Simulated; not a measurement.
# TiRe3: a trial structure relaxed

Aim: relax TiRe3 from this start, TiAl3 (D0_22) type (I4/mmm, No. 139), and see where it ends.

Method: DFT PBE, scalar-relativistic, plane waves, PAW.

**1. The system as given**

It takes space group I4/mmm (No. 139, tetragonal). Conventional cell: a = 3.728 Å, b = 3.728 Å, c = 8.327 Å, α = 90.00°, β = 90.00°, γ = 90.00°. Ti (site symmetry 4/mmm) has 12 Re at 2.64 to 2.79 Å as nearest neighbours. Around Re (site symmetry 4/mmm) lie 4 Ti at 2.64 Å and 8 Re at 2.79 Å. Re (site symmetry -4m2) has 8 Re at 2.64 to 2.79 Å and 4 Ti at 2.79 Å as nearest neighbours.

Coordinates:

```
Ti Re
1.0
    -1.86378    1.86378    4.16326
     1.86378   -1.86378    4.16326
     1.86378    1.86378   -4.16326
Ti Re
1 3
Direct
  0.00000 0.00000 0.00000
  0.50000 0.50000 0.00000
  0.25000 0.75000 0.50000
  0.75000 0.25000 0.50000
```

**2. Quick check of gap, pressure and forces**

input.yaml reads:

```yaml
crystal:
  lattice:
    - [-1.8637839553, 1.8637839553, 4.1632576665]
    - [1.8637839553, -1.8637839553, 4.1632576665]
    - [1.8637839553, 1.8637839553, -4.1632576665]
  atoms:
    - { symbol: Ti, position: [0.0, 0.0, 0.0] }
    - { symbol: Re, position: [0.5, 0.5, 0.0] }
    - { symbol: Re, position: [0.25, 0.75, 0.5] }
    - { symbol: Re, position: [0.75, 0.25, 0.5] }
basis:
  ecutwfc: 420
kpoints:
  mp_grid: { grid: [6, 6, 6] }
hamiltonian:
  xc: pbe
scf:
  occupations: { method: gaussian, width: 0.1 }
  lower_state_search: "off"
output:
  forces: true
  stress: true
  eigenvalues: true
```

On the command line:

```bash
> dft run input.yaml --threads 1 --pin off --max-ram 2560MiB --backend cpu --events-out ev --progress --plain --runs-dir out
```

What it wrote, cut to the lines that bear on the results:

```text
Warning: RAYON_NUM_THREADS=1 ignored (pool sized by the plan → 1); use --threads N
[...]
Pseudopotentials: kind: paw
Pseudopotential: Ti, paw, valence charge 12, recommended cutoff 420 eV (normal), Ti.paw
Pseudopotential: Re, paw, valence charge 15, recommended cutoff 420 eV (normal), Re.paw
Functional definition: PBE
[...]
Crystal: 4 atoms, lattice volume = 57.847 Å³
Basis set: ecut = 420 eV, 1081 PW (Γ), exchange–correlation on 72×72×72 points (8 copies of the dense FFT grid, shifted against one another)
Bands: 35, of which v1, the nominal top of the filled ones, is band 29 counted from 1 (28 counted from 0)
Symmetry: 16 space group operations
Space group: I4/mmm (ITA 139), of the structure as read, at distance tolerance 3.9e-5 Å
[...]
SCF converged after 6 iterations
Free energy (F): -35103.498843 eV
[...]
E sigma→0 (E₀):  -35103.488576 eV
Entropy (-TS):   -0.020534 eV (-5.133 meV/atom)
Fermi energy:    22.605711 eV
[...]
--- Forces (eV/Å), atoms counted from 1 ---
  atom   1  Ti     0.00000000     0.00000000     0.00000000
  atom   2  Re     0.00000000     0.00000000    -0.00000000
  atom   3  Re     0.00000000    -0.00000000     0.00000000
  atom   4  Re    -0.00000000     0.00000000    -0.00000000
[...]
--- Stress (GPa, compression-positive) ---
       20.413130       0.000000       0.000000
        0.000000      20.413130      -0.000000
        0.000000      -0.000000      13.133031
  P = ⅓ Tr σ = 17.9864 GPa (179.864 kbar)
--- Band table (eV; the first three rows and the last of 30) ---
[...]
```

Run time: 5.4 s. Hardware: 1 thread of Arm Neoverse V1, shared host; peak memory 0.37 GiB.

Read-out: pressure 18.0 GPa, largest force 0.00 eV/Å, gap on this mesh none (metal). Stress or forces are large, so a loose relaxation on a coarse mesh comes first.

**3. Coarse relaxation**

Changes to input.yaml since step 2:

```diff
@@ -23 +23,6 @@
   eigenvalues: true
+relax:
+  adjacent_minimum: "off"
+  f_tol: 0.04
+  max_steps: 70
+  cell: { stress_tol: 0.4 }
```

On the command line:

```bash
> dft run input.yaml --threads 1 --pin off --max-ram 2560MiB --backend cpu --events-out ev --progress --plain --runs-dir out
```

What it wrote:

```text
Warning: RAYON_NUM_THREADS=1 ignored (pool sized by the plan → 1); use --threads N
Engine: dft, aarch64-unknown-linux-gnu
[... 4 set-up lines as earlier in the session ...]
  parameter kappa = 0.804
  parameter beta = 0.06672455060314922
  exchange = pbe_x(kappa = kappa, mu = beta*pi^2/3)
  correlation = pbe_c(beta = beta)
Crystal: 4 atoms, lattice volume = 57.847 Å³
Basis set: ecut = 420 eV, 1081 PW (Γ), exchange–correlation on 72×72×72 points (8 copies of the dense FFT grid, shifted against one another)
Bands: 35, of which v1, the nominal top of the filled ones, is band 29 counted from 1 (28 counted from 0)
[... 2 set-up lines as earlier in the session ...]
k-points: 30 of 216
Non-local potential: Ti, projectors of the file, l = 0: 3, l = 1: 2, l = 2: 3, l = 3: 1
Non-local potential: Re, projectors of the file, l = 0: 3, l = 1: 2, l = 2: 2, l = 3: 1
PAW form: soft (Blöchl's): semilocal exchange-correlation on the pseudo side does not see the compensation charge
PAW one-centre angular grid: Ti, 590 points (default); XC on 64 Gauss nodes
PAW one-centre angular grid: Re, 590 points (default); XC on 64 Gauss nodes
Initial density: superposition of atomic densities (neutral atoms: chi_scale 0, normalization atom), corrected by the library's trained network
Initial wavefunctions: pseudopotential atomic-orbital guess
Functional: x = pbe(κ = 0.804, μ = 0.2195149727645171), c = pbe(β = 0.06672455060314922)
SCF iter   1: F=—  HF=-35103.508034 eV  |F-HF|=—  |Δ(HF+E_count)|=         —  Δρ=1.07e-2  dr2=8.80e-2  ethr=1.77e-3  ⟨swp⟩=4.8  Hψ=3499  notcnv=0
preconditioner: auto → Kerker (q_TF=auto, 2.722 Å⁻¹)  [metal: Δε(μ)=0.045 eV  Ē_g=4.965 eV  σ=0.100 eV  W_gap=0.24  n_scr=14 (ndim 8)  ℏωp=24.4 eV  f_vac=0.000  D(μ)=3.62/eV (n_scr^D=32)]
SCF iter   2: F=—  HF=-35103.501498 eV  |F-HF|=—  |Δ(HF+E_count)|=   6.54e-3  Δρ=5.49e-3  dr2=2.29e-2  ethr=1.54e-4  ⟨swp⟩=1.1  Hψ=1292  notcnv=0  defer=1
SCF iter   3: F=—  HF=-35103.498882 eV  |F-HF|=—  |Δ(HF+E_count)|=   2.62e-3  Δρ=6.88e-4  dr2=2.88e-4  ethr=4.02e-5  ⟨swp⟩=2.0  Hψ=1175  notcnv=0  defer=1
SCF iter   4: F=—  HF=-35103.498843 eV  |F-HF|=—  |Δ(HF+E_count)|=   3.86e-5  Δρ=1.52e-4  dr2=1.34e-5  ethr=5.06e-7  ⟨swp⟩=2.0  Hψ=1366  notcnv=0  defer=1
SCF iter   5: F=—  HF=-35103.498843 eV  |F-HF|=—  |Δ(HF+E_count)|=   7.06e-7  Δρ=3.23e-5  dr2=6.24e-7  ethr=2.36e-8  ⟨swp⟩=2.0  Hψ=1324  notcnv=0  defer=5
SCF iter   6: F=-35103.498843 eV  HF=-35103.498843 eV  |F-HF|=4.57e-9  |Δ(HF+E_count)|=   5.39e-8  Δρ=6.96e-6  dr2=2.19e-8  ethr=1.75e-10  ⟨swp⟩=7.1  Hψ=3968  notcnv=0
SCF 1 converged in 6 iterations: F = -35103.498843 eV  dr2 = 2.19e-8
relax step   1: F+E_penalty+E_count = -35103.49884265 eV  Δ(F+E_penalty+E_count) = +0.000e0 eV  max|allowed force component| = 9.541e-18 eV/Å  Δτ_max = 0.0000 Å  P = +17.986 GPa  Ω = 57.847 Å³  (6 SCF iters, dr2 threshold 1.00e-7 eV, accepted)
Crystal: 4 atoms, lattice volume = 65.714 Å³
Basis set: ecut = 420 eV, 1315 PW (Γ), exchange–correlation on 72×72×72 points (8 copies of the dense FFT grid, shifted against one another)
Initial density: handed on by an earlier stage of this run
Initial wavefunctions: those handed on with the density
iter 1 solved again at ethr=7.53e-4 eV; its pass at ethr=3.10e-3 eV (dr2=4.29e-1 eV) is discarded
SCF iter   1: F=—  HF=-35103.460442 eV  |F-HF|=—  |Δ(HF+E_count)|=         —  Δρ=1.71e-2  dr2=4.28e-1  ethr=7.53e-4  ⟨swp⟩=1.0  Hψ=5109  notcnv=0
preconditioner: auto → Kerker (q_TF=auto, 2.664 Å⁻¹)  [metal: Δε(μ)=0.046 eV  Ē_g=4.347 eV  σ=0.100 eV  W_gap=0.25  n_scr=14 (ndim 8)  ℏωp=22.9 eV  f_vac=0.000  D(μ)=5.01/eV (n_scr^D=68)]
SCF iter   2: F=—  HF=-35103.428452 eV  |F-HF|=—  |Δ(HF+E_count)|=   3.20e-2  Δρ=7.44e-3  dr2=8.97e-2  ethr=7.51e-4  ⟨swp⟩=2.1  Hψ=1259  notcnv=0
SCF iter   3: F=—  HF=-35103.420079 eV  |F-HF|=—  |Δ(HF+E_count)|=   8.37e-3  Δρ=1.25e-3  dr2=1.21e-3  ethr=1.57e-4  ⟨swp⟩=2.0  Hψ=1161  notcnv=0
SCF iter   4: F=—  HF=-35103.419866 eV  |F-HF|=—  |Δ(HF+E_count)|=   2.12e-4  Δρ=3.05e-4  dr2=1.28e-4  ethr=2.11e-6  ⟨swp⟩=2.0  Hψ=1476  notcnv=0
SCF iter   5: F=—  HF=-35103.419852 eV  |F-HF|=—  |Δ(HF+E_count)|=   1.39e-5  Δρ=7.19e-5  dr2=4.19e-6  ethr=2.25e-7  ⟨swp⟩=2.0  Hψ=1223  notcnv=0
SCF iter   6: F=-35103.419852 eV  HF=-35103.419852 eV  |F-HF|=4.40e-8  |Δ(HF+E_count)|=   8.11e-7  Δρ=1.59e-5  dr2=1.60e-7  ethr=7.02e-10  ⟨swp⟩=6.2  Hψ=4532  notcnv=0
SCF 2 converged in 6 iterations: F = -35103.419852 eV  dr2 = 1.60e-7
relax step   2: F+E_penalty+E_count = -35103.41985161 eV  Δ(F+E_penalty+E_count) = +7.899e-2 eV  max|allowed force component| = 6.939e-18 eV/Å  Δτ_max = 0.0000 Å  P = -17.726 GPa  Ω = 65.714 Å³  energy of the carried Pulay correction = -6.474e-3 eV  (6 SCF iters, dr2 threshold 4.00e-7 eV, rejected (line search))
Crystal: 4 atoms, lattice volume = 61.060 Å³
Basis set: ecut = 420 eV, 1187 PW (Γ), exchange–correlation on 72×72×72 points (8 copies of the dense FFT grid, shifted against one another)
iter 1 solved again at ethr=1.71e-4 eV; its pass at ethr=3.10e-3 eV (dr2=9.73e-2 eV) is discarded
SCF iter   1: F=—  HF=-35103.705049 eV  |F-HF|=—  |Δ(HF+E_count)|=         —  Δρ=8.84e-3  dr2=9.82e-2  ethr=1.71e-4  ⟨swp⟩=1.0  Hψ=4909  notcnv=0
preconditioner: auto → Kerker (q_TF=auto, 2.697 Å⁻¹)  [metal: Δε(μ)=0.018 eV  Ē_g=4.667 eV  σ=0.100 eV  W_gap=0.10  n_scr=14 (ndim 8)  ℏωp=23.8 eV  f_vac=0.000  D(μ)=4.79/eV (n_scr^D=60)]
SCF iter   2: F=—  HF=-35103.697924 eV  |F-HF|=—  |Δ(HF+E_count)|=   7.13e-3  Δρ=4.12e-3  dr2=2.29e-2  ethr=1.71e-4  ⟨swp⟩=1.8  Hψ=1127  notcnv=0
SCF iter   3: F=—  HF=-35103.695684 eV  |F-HF|=—  |Δ(HF+E_count)|=   2.24e-3  Δρ=5.19e-4  dr2=2.39e-4  ethr=4.01e-5  ⟨swp⟩=2.0  Hψ=1147  notcnv=0
SCF iter   4: F=—  HF=-35103.695655 eV  |F-HF|=—  |Δ(HF+E_count)|=   2.83e-5  Δρ=1.23e-4  dr2=8.99e-6  ethr=4.20e-7  ⟨swp⟩=2.0  Hψ=1391  notcnv=0
SCF iter   5: F=—  HF=-35103.695659 eV  |F-HF|=—  |Δ(HF+E_count)|=   4.04e-6  Δρ=2.99e-5  dr2=7.98e-7  ethr=1.58e-8  ⟨swp⟩=2.0  Hψ=1478  notcnv=0
SCF iter   6: F=—  HF=-35103.695661 eV  |F-HF|=—  |Δ(HF+E_count)|=   1.33e-6  Δρ=5.61e-6  dr2=1.80e-8  ethr=1.40e-9  ⟨swp⟩=2.0  Hψ=1312  notcnv=0
SCF iter   7: F=-35103.695661 eV  HF=-35103.695661 eV  |F-HF|=3.64e-11  |Δ(HF+E_count)|=   1.72e-9  Δρ=9.70e-7  dr2=4.28e-10  ethr=4.49e-12  ⟨swp⟩=4.7  Hψ=3510  notcnv=0
SCF 3 converged in 7 iterations: F = -35103.695661 eV  dr2 = 4.28e-10
relax step   3: F+E_penalty+E_count = -35103.69566055 eV  Δ(F+E_penalty+E_count) = -1.968e-1 eV  max|allowed force component| = 2.385e-18 eV/Å  Δτ_max = 0.0000 Å  P = +0.303 GPa  Ω = 61.060 Å³  energy of the carried Pulay correction = -2.753e-3 eV  (7 SCF iters, accepted)
Crystal: 4 atoms, lattice volume = 61.194 Å³
Basis set: ecut = 420 eV, 1201 PW (Γ), exchange–correlation on 72×72×72 points (8 copies of the dense FFT grid, shifted against one another)
iter 1 solved again at ethr=7.95e-6 eV; its pass at ethr=3.10e-3 eV (dr2=4.53e-3 eV) is discarded
SCF iter   1: F=—  HF=-35103.710756 eV  |F-HF|=—  |Δ(HF+E_count)|=         —  Δρ=2.44e-3  dr2=4.65e-3  ethr=7.95e-6  ⟨swp⟩=1.9  Hψ=5221  notcnv=0
preconditioner: auto → Kerker (q_TF=auto, 2.696 Å⁻¹)  [metal: Δε(μ)=0.063 eV  Ē_g=4.666 eV  σ=0.100 eV  W_gap=0.33  n_scr=14 (ndim 8)  ℏωp=23.7 eV  f_vac=0.000  D(μ)=4.67/eV (n_scr^D=44)]
SCF iter   2: F=—  HF=-35103.710345 eV  |F-HF|=—  |Δ(HF+E_count)|=   4.11e-4  Δρ=1.32e-3  dr2=1.29e-3  ethr=7.95e-6  ⟨swp⟩=1.0  Hψ=1051  notcnv=0
SCF iter   3: F=—  HF=-35103.710161 eV  |F-HF|=—  |Δ(HF+E_count)|=   1.85e-4  Δρ=1.55e-4  dr2=1.63e-5  ethr=2.26e-6  ⟨swp⟩=1.8  Hψ=1097  notcnv=0
SCF iter   4: F=—  HF=-35103.710161 eV  |F-HF|=—  |Δ(HF+E_count)|=   2.94e-7  Δρ=3.67e-5  dr2=7.91e-7  ethr=2.86e-8  ⟨swp⟩=2.1  Hψ=1345  notcnv=0
iter 5 did not close the SCF: its close was put off for the readings that it lacked (scf_convergence_deferred on its scf_iter line)
SCF iter   5: F=-35103.710161 eV  HF=-35103.710161 eV  |F-HF|=3.81e-8  |Δ(HF+E_count)|=   1.64e-7  Δρ=1.03e-5  dr2=6.30e-8  ethr=1.39e-9  ⟨swp⟩=2.0  Hψ=1476  notcnv=0
SCF iter   6: F=-35103.710161 eV  HF=-35103.710161 eV  |F-HF|=2.98e-10  |Δ(HF+E_count)|=   6.29e-9  Δρ=2.13e-6  dr2=2.02e-9  ethr=1.11e-10  ⟨swp⟩=1.9  Hψ=3026  notcnv=0
SCF 4 converged in 6 iterations: F = -35103.710161 eV  dr2 = 2.02e-9
relax step   4: F+E_penalty+E_count = -35103.71016074 eV  Δ(F+E_penalty+E_count) = -1.450e-2 eV  max|allowed force component| = 1.301e-18 eV/Å  Δτ_max = 0.0000 Å  P = -0.510 GPa  Ω = 61.194 Å³  energy of the carried Pulay correction = -2.872e-3 eV  (6 SCF iters, dr2 threshold 4.00e-7 eV, accepted)
Crystal: 4 atoms, lattice volume = 61.047 Å³
Basis set: ecut = 420 eV, 1185 PW (Γ), exchange–correlation on 72×72×72 points (8 copies of the dense FFT grid, shifted against one another)
iter 1 solved again at ethr=4.78e-5 eV; its pass at ethr=3.10e-3 eV (dr2=2.72e-2 eV) is discarded
SCF iter   1: F=—  HF=-35103.729453 eV  |F-HF|=—  |Δ(HF+E_count)|=         —  Δρ=6.81e-3  dr2=2.72e-2  ethr=4.78e-5  ⟨swp⟩=1.4  Hψ=5177  notcnv=0
preconditioner: auto → Kerker (q_TF=auto, 2.697 Å⁻¹)  [metal: Δε(μ)=0.009 eV  Ē_g=4.654 eV  σ=0.100 eV  W_gap=0.05  n_scr=14 (ndim 8)  ℏωp=23.8 eV  f_vac=0.000  D(μ)=4.73/eV (n_scr^D=60)]
SCF iter   2: F=—  HF=-35103.727124 eV  |F-HF|=—  |Δ(HF+E_count)|=   2.33e-3  Δρ=3.67e-3  dr2=7.46e-3  ethr=4.77e-5  ⟨swp⟩=1.0  Hψ=1050  notcnv=0
SCF iter   3: F=—  HF=-35103.726207 eV  |F-HF|=—  |Δ(HF+E_count)|=   9.17e-4  Δρ=4.04e-4  dr2=8.43e-5  ethr=1.31e-5  ⟨swp⟩=1.7  Hψ=1087  notcnv=0
SCF iter   4: F=—  HF=-35103.726200 eV  |F-HF|=—  |Δ(HF+E_count)|=   7.04e-6  Δρ=7.69e-5  dr2=3.07e-6  ethr=1.48e-7  ⟨swp⟩=2.1  Hψ=1386  notcnv=0
iter 5 did not close the SCF: its close was put off for the readings that it lacked (scf_convergence_deferred on its scf_iter line)
SCF iter   5: F=-35103.726199 eV  HF=-35103.726199 eV  |F-HF|=1.11e-7  |Δ(HF+E_count)|=   4.44e-7  Δρ=1.96e-5  dr2=2.27e-7  ethr=5.38e-9  ⟨swp⟩=2.4  Hψ=1439  notcnv=0
SCF iter   6: F=-35103.726199 eV  HF=-35103.726199 eV  |F-HF|=8.35e-9  |Δ(HF+E_count)|=   3.74e-8  Δρ=5.14e-6  dr2=1.58e-8  ethr=3.98e-10  ⟨swp⟩=2.8  Hψ=3619  notcnv=0
the search or the solves at the SCF's close seem to have found levels that the self-consistency loop had missed (the run counts 1). By its estimate they hold under 1e-12 electrons; where the run keeps them, the occupations were computed again with them
SCF 5 converged in 6 iterations: F = -35103.726199 eV  dr2 = 1.58e-8
relax step   5: F+E_penalty+E_count = -35103.72619912 eV  Δ(F+E_penalty+E_count) = -1.604e-2 eV  max|allowed force component| = 1.735e-18 eV/Å  Δτ_max = 0.0000 Å  P = -0.090 GPa  Ω = 61.047 Å³  energy of the carried Pulay correction = -2.772e-3 eV  (6 SCF iters, dr2 threshold 4.00e-7 eV, accepted)
Initial wavefunctions: pseudopotential atomic-orbital guess (no wavefunctions were taken with the density)
iter 1 solved again at ethr=3.54e-8 eV; its pass at ethr=3.10e-3 eV (dr2=2.02e-5 eV) is discarded
SCF iter   1: F=—  HF=-35103.729250 eV  |F-HF|=—  |Δ(HF+E_count)|=         —  Δρ=2.93e-4  dr2=4.15e-6  ethr=3.54e-8  ⟨swp⟩=3.3  Hψ=6070  notcnv=0
preconditioner: auto → Kerker (q_TF=auto, 2.697 Å⁻¹)  [metal: Δε(μ)=0.005 eV  Ē_g=4.655 eV  σ=0.100 eV  W_gap=0.03  n_scr=14 (ndim 8)  ℏωp=23.8 eV  f_vac=0.000  D(μ)=4.63/eV (n_scr^D=60)]
SCF iter   2: F=—  HF=-35103.729280 eV  |F-HF|=—  |Δ(HF+E_count)|=   2.94e-5  Δρ=1.51e-4  dr2=1.10e-6  ethr=7.28e-9  ⟨swp⟩=1.0  Hψ=1080  notcnv=0
SCF iter   3: F=—  HF=-35103.729291 eV  |F-HF|=—  |Δ(HF+E_count)|=   1.11e-5  Δρ=6.35e-6  dr2=7.61e-9  ethr=1.93e-9  ⟨swp⟩=2.0  Hψ=1878  notcnv=0
iter 4 did not close the SCF: its close was put off for the readings that it lacked (scf_convergence_deferred on its scf_iter line)
SCF iter   4: F=-35103.729291 eV  HF=-35103.729291 eV  |F-HF|=1.02e-10  |Δ(HF+E_count)|=   4.03e-9  Δρ=1.38e-6  dr2=5.74e-10  ethr=1.33e-11  ⟨swp⟩=2.3  Hψ=1354  notcnv=0
iter 5 did not close the SCF: its close was put off for the readings that it lacked (scf_convergence_deferred on its scf_iter line)
SCF iter   5: F=-35103.729291 eV  HF=-35103.729291 eV  |F-HF|=1.46e-11  |Δ(HF+E_count)|=  2.18e-11  Δρ=1.76e-7  dr2=1.91e-11  ethr=1.01e-12  ⟨swp⟩=2.5  Hψ=1346  notcnv=0
SCF iter   6: F=-35103.729291 eV  HF=-35103.729291 eV  |F-HF|=0.00e0  |Δ(HF+E_count)|=    0.00e0  Δρ=4.97e-8  dr2=1.87e-12  ethr=1.00e-12  ⟨swp⟩=1.1  Hψ=2223  notcnv=0
SCF 6 converged in 6 iterations: F = -35103.729291 eV  dr2 = 1.87e-12
relax step   6: F+E_penalty+E_count = -35103.72929076 eV  Δ(F+E_penalty+E_count) = -3.092e-3 eV  max|allowed force component| = 4.120e-18 eV/Å  Δτ_max = 0.0000 Å  P = -0.068 GPa  Ω = 61.047 Å³  stress off target by 3.13e-1 GPa  SCF on the basis re-selected at this cell (its energy is not comparable with the rows above)  (6 SCF iters)
basis re-selected at this cell: Δ(F+E_penalty+E_count) = -3.092e-3 eV, ΔP = +0.022 GPa vs the last step (what re-selecting the basis moved, of the pressure what is left beyond the Pulay correction that the steps carried, after the strain that the cell walked since its last selection, with what the two solves' SCF thresholds leave and, on support functions, any second-order correction that the steps lacked; it is no measure of the basis error at this ecutwfc). This SCF's stress stands 3.13e-1 GPa from its target on what of the cell is left free (relax.cell.stress_tol is 4.00e-1 GPa) and its largest allowed force component is 4.12e-18 eV/Å (relax.f_tol is 4.00e-2 eV/Å): within both
SCF converged after 6 iterations
Free energy (F): -35103.729291 eV
Harris-Foulkes:  -35103.729291 eV  (|F-HF|=0.00e0)
Internal energy: -35103.706118 eV  (E = F + TS)
E sigma→0 (E₀):  -35103.717704 eV
Entropy (-TS):   -0.023173 eV (-5.793 meV/atom)
Fermi energy:    21.114761 eV
--- Per-component energies (eV) ---
  E_band       = -405.722831
  E_kinetic    = 1893.048449
  E_local      = -3142.187872  (includes V_loc(G=0)·N_el)
  E_nonlocal   = 154.327577
  E_hartree    = 1161.746635
  E_xc         = -1308.524011
  E_vxc        = -1033.136882  (∫ρ·V_xc dr)
  E_paw        = -27024.648883  (= ΣΔE_a)
  E_vpaw       = -601.267306  (= ΣTr[D̂ρ^β])
  E_aug_tail   = -0.000087  (compensation charges beyond the density's cutoff)
  E_ewald      = -6837.467925
  E_smearing   = -0.023173  (= −TS)
  E_closure    = -0.000000  (closes the sum)
  Σ components = -35103.729291   (vs F -35103.729291, Δ=0.00e0)
--- Forces (eV/Å), atoms counted from 1 ---
  atom   1  Ti    -0.00000000    -0.00000000    -0.00000000
  atom   2  Re     0.00000000     0.00000000    -0.00000000
  atom   3  Re     0.00000000    -0.00000000     0.00000000
  atom   4  Re     0.00000000     0.00000000     0.00000000
  max |Σ_I F_I| component: 1.73e-18 eV/Å
--- Stress (GPa, compression-positive) ---
        0.054808       0.000000       0.000000
        0.000000       0.054808      -0.000000
        0.000000      -0.000000      -0.312838
  P = ⅓ Tr σ = -0.0677 GPa (-0.677 kbar)
--- Band table (eV; the first three rows and the last of 30) ---
  k-point 0: bands = ["-58.7054", "-58.6119", "-58.5627", "-35.2305", "-20.9293", "-20.8470", "-20.8470", "-20.4886", "-20.4886", "-20.4541", "-20.2239", "-20.2049", "-20.2049", "-11.5439", "-11.5043", "-11.5043", "12.1534", "15.4984", "16.3141", "16.3947", "17.6275", "18.3336", "18.3336", "18.8940", "18.8940", "19.9812", "20.7669", "20.7669", "21.5069", "21.8713", "23.0969", "23.3131", "23.5725", "25.1151", "25.6060"]
  k-point 1: bands = ["-58.6930", "-58.6218", "-58.5650", "-35.2306", "-20.9763", "-20.7828", "-20.6925", "-20.6139", "-20.5345", "-20.3519", "-20.3270", "-20.2435", "-20.1877", "-11.5452", "-11.5235", "-11.5043", "12.9377", "16.0568", "16.9043", "17.0158", "17.5232", "17.9130", "18.1277", "18.9193", "19.0031", "20.2739", "20.3556", "20.8039", "21.5693", "21.7878", "21.9824", "22.6963", "23.2102", "24.1666", "24.6665"]
  k-point 2: bands = ["-58.6664", "-58.6414", "-58.5715", "-35.2303", "-21.0519", "-20.7773", "-20.7347", "-20.6409", "-20.4210", "-20.3741", "-20.3140", "-20.2614", "-20.1690", "-11.5479", "-11.5306", "-11.5042", "14.7981", "16.1642", "16.2509", "17.1498", "18.1110", "18.3789", "18.6455", "19.3439", "19.5170", "19.8869", "20.2938", "20.4316", "21.0494", "21.3492", "21.5856", "21.5934", "22.8873", "24.2706", "24.3027"]
  k-point 29: bands = ["-58.6912", "-58.6120", "-58.5770", "-35.2319", "-20.9268", "-20.9268", "-20.5931", "-20.5693", "-20.4448", "-20.3424", "-20.3424", "-20.2686", "-20.2686", "-11.5647", "-11.4997", "-11.4997", "14.3268", "15.0842", "15.6930", "15.8332", "16.3081", "16.3081", "17.1181", "18.6642", "19.9150", "20.8544", "21.9102", "21.9102", "22.7302", "22.7302", "23.8408", "24.3939", "24.4089", "24.4089", "24.9731"]
--- Relaxed structure (5 steps of the walk, 4 accepted, 1 SCFs on fresh bases) ---
  F+E_penalty+E_count = -35103.72929076 eV   max|allowed force component| = 4.120e-18 eV/Å   (the final SCF, on the basis selected at the relaxed cell)
  cell:  # Å, volume = 61.0475 Å³
    - [-1.9421510787779463, 1.9421510787779463, 4.046146474046564]
    - [1.9421510787779463, -1.9421510787779463, 4.046146474046564]
    - [1.9421510787779463, 1.9421510787779463, -4.046146474046564]
  atoms:
    - { symbol: Ti, position: [-2.699651356613288e-35, -1.7384942742835442e-34, -2.2193181296099687e-34] }
    - { symbol: Re, position: [0.49999999999999994, 0.49999999999999994, 1.1328215405277026e-34] }
    - { symbol: Re, position: [0.24999999999999994, 0.75, 0.49999999999999994] }
    - { symbol: Re, position: [0.75, 0.24999999999999994, 0.49999999999999994] }
```

It took 28 s on 1 thread of Arm Neoverse V1, shared host; peak memory 0.39 GiB.

Step by step:

| step | energy from step 1 (eV/cell) | largest force component (eV/Å) | pressure (GPa) | volume (Å³) |
| --- | --- | --- | --- | --- |
| 1 | 0.0000 | 0.0000 | 17.99 | 57.85 |
| 2 | 0.0790 | 0.0000 | -17.73 | 65.71 |
| 3 | -0.1968 | 0.0000 | 0.30 | 61.06 |
| 4 | -0.2113 | 0.0000 | -0.51 | 61.19 |
| 5 | -0.2274 | 0.0000 | -0.09 | 61.05 |
| 6 | -0.2304 | 0.0000 | -0.07 | 61.05 |

Step 1 is the start. Step 6 repeats the geometry before it on a plane-wave basis chosen anew for that cell, so its energy need not be comparable with the rows above. Step 2 was tried and not accepted.

Lengths and angles in the start's conventional setting:

|  | before | after | change |
| --- | --- | --- | --- |
| a (Å) | 3.728 | 3.884 | +4.2 % |
| b (Å) | 3.728 | 3.884 | +4.2 % |
| c (Å) | 8.327 | 8.092 | -2.8 % |
| volume (Å³/atom) | 14.46 | 15.26 | +5.5 % |
| shortest distance (Å) | 2.636 | 2.747 | +4.2 % |
| space group (0.01 Å) | I4/mmm | I4/mmm | same |

The run keeps the 16 symmetry operations of the start, so it could not have lowered the symmetry.

[end of part 1 of 2]
